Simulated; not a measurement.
# C6H8ClN: energies up the ladder

The task here is to estimate one member of a computed series from the others.

Program: an electronic-structure code. Level of theory: the levels named in each step. These are calculated values, not measurements.

## The starting structure

Bond lengths (14 of 15 bonds, heavy atoms first): Cl1–C2 1.731 Å, C2–C3 1.386 Å, C3–C4 1.384 Å, C4–C5 1.385 Å, C5–C6 1.384 Å, C2–C7 1.385 Å, C6–C7 1.385 Å, C3–H9 1.079 Å, C4–H10 1.080 Å, C5–H11 1.080 Å, C6–H12 1.080 Å, C7–H13 1.081 Å, N8–H14 1.013 Å, N8–H15 1.013 Å. Angles (14 of 21 angles, heavy atoms first): Cl1–C2–C3 119.2°, Cl1–C2–C7 119.4°, C3–C2–C7 121.4°, C2–C3–C4 119.2°, C3–C4–C5 120.2°, C4–C5–C6 119.9°, C5–C6–C7 120.7°, C2–C7–C6 118.7°, C2–C3–H9 120.1°, C4–C3–H9 120.8°, C3–C4–H10 119.5°, C5–C4–H10 120.2°, C4–C5–H11 120.1°, C6–C5–H11 120.0°.

Coordinates:

```xyz
16

Cl    2.1010   -0.0088   -0.2934
C     0.5080   -0.1850    0.3619
C     0.3573   -0.6473    1.6593
C    -0.9171   -0.7894    2.1807
C    -2.0245   -0.4737    1.4115
C    -1.8557   -0.0076    0.1188
C    -0.5884    0.1421   -0.4187
N    -0.8218    1.4836   -3.3952
H     1.2260   -0.8894    2.2517
H    -1.0417   -1.1460    3.1925
H    -3.0177   -0.5875    1.8196
H    -2.7151    0.2477   -0.4826
H    -0.4640    0.5153   -1.4258
H    -1.5307    1.0021   -3.9350
H    -1.1072    2.4513   -3.3056
H     0.0377    1.4661   -3.9306
```

Set-up of the first run:

File input.yaml:

```yaml
crystal:
  periodic: [false, false, false]
  atoms:
    - { symbol: Cl, position_ang: [2.10095, -0.00884, -0.29338] }
    - { symbol: C, position_ang: [0.50795, -0.18495, 0.36185] }
    - { symbol: C, position_ang: [0.35728, -0.64734, 1.65926] }
    - { symbol: C, position_ang: [-0.91705, -0.78945, 2.18071] }
    - { symbol: C, position_ang: [-2.0245, -0.47366, 1.4115] }
    - { symbol: C, position_ang: [-1.85572, -0.00757, 0.11885] }
    - { symbol: C, position_ang: [-0.58837, 0.14209, -0.41872] }
    - { symbol: "N", position_ang: [-0.82179, 1.48365, -3.39517] }
    - { symbol: H, position_ang: [1.22596, -0.88939, 2.25169] }
    - { symbol: H, position_ang: [-1.04175, -1.14597, 3.19251] }
    - { symbol: H, position_ang: [-3.01771, -0.58752, 1.81956] }
    - { symbol: H, position_ang: [-2.71507, 0.24767, -0.48258] }
    - { symbol: H, position_ang: [-0.46401, 0.51528, -1.42581] }
    - { symbol: H, position_ang: [-1.53068, 1.00207, -3.93497] }
    - { symbol: H, position_ang: [-1.10715, 2.45126, -3.3056] }
    - { symbol: H, position_ang: [0.03769, 1.46607, -3.93057] }
basis:
  gaussian: { orbitals: def2-SVP }
hamiltonian:
  xc: pbe
  dispersion: d4
relax:
  f_tol: 0.03
  max_steps: 200
```

Started as:

```sh
$ dft run input.yaml --threads 8 --pin off --max-ram 22528MiB --backend cpu --events-out ev --progress --plain --runs-dir out
```

Among the steps run: A rough first relaxation, PBE-D4/def2-SVP; Relaxation, PBE0-D4/def2-TZVP; Relaxation, PBE0-D4/def2-SVP; Frequencies, PBE0-D4/def2-SVP; Single point, PBE-D4/def2-TZVPP; Single point, r2SCAN-D4/def2-TZVPP; Single point, B3LYP-D4/def2-TZVPP; Single point, wB97M-V/def2-TZVPP; Single point, B2PLYP/def2-TZVPP; Single point, PBE0-D4/def2-TZVPP; Single point, LDA/def2-TZVPP; Single point, PBE0-D4/def2-SVP; Single point, PBE-D4/def2-SVP; The cation of multiplicity 2 at the same geometry, PBE0-D4/def2-TZVPP; The cation of multiplicity 2 at the same geometry, PBE-D4/def2-TZVPP; The cation of multiplicity 2 at the same geometry, r2SCAN-D4/def2-TZVPP; The cation of multiplicity 2 at the same geometry, B3LYP-D4/def2-TZVPP; The cation of multiplicity 2 at the same geometry, wB97M-V/def2-TZVPP; The cation of multiplicity 2 at the same geometry, B2PLYP/def2-TZVPP.

One table of the session follows, with a row left open; its other results are not shown here.

It belongs to the step «Vertical ionisation energy». 

| level | vertical ionisation energy (eV) | from B2PLYP/def2-TZVPP (eV) |
| --- | --- | --- |
| PBE0-D4/def2-TZVPP | 8.818 | -0.036 |
| PBE-D4/def2-TZVPP | 8.469 | -0.385 |
| r2SCAN-D4/def2-TZVPP | 8.573 | -0.281 |
| B3LYP-D4/def2-TZVPP | 8.784 | -0.070 |
| wB97M-V/def2-TZVPP | ? | ? |
| B2PLYP/def2-TZVPP | 8.854 | +0.000 |

Estimate the missing values for wB97M-V/def2-TZVPP.

As computed: vertical ionisation energy (eV): 8.901; from B2PLYP/def2-TZVPP (eV): +0.047. In the column «vertical ionisation energy (eV)» it is the highest.

Cost: 6 of the runs behind this (inputs of 16 atoms) needed 37 s to 1.7 min of wall time each (median 61 s), on 8 threads of Intel Xeon at 2.5 GHz (Skylake/Cascade Lake). The hosts were shared, so the times are rough. The program was a development build.
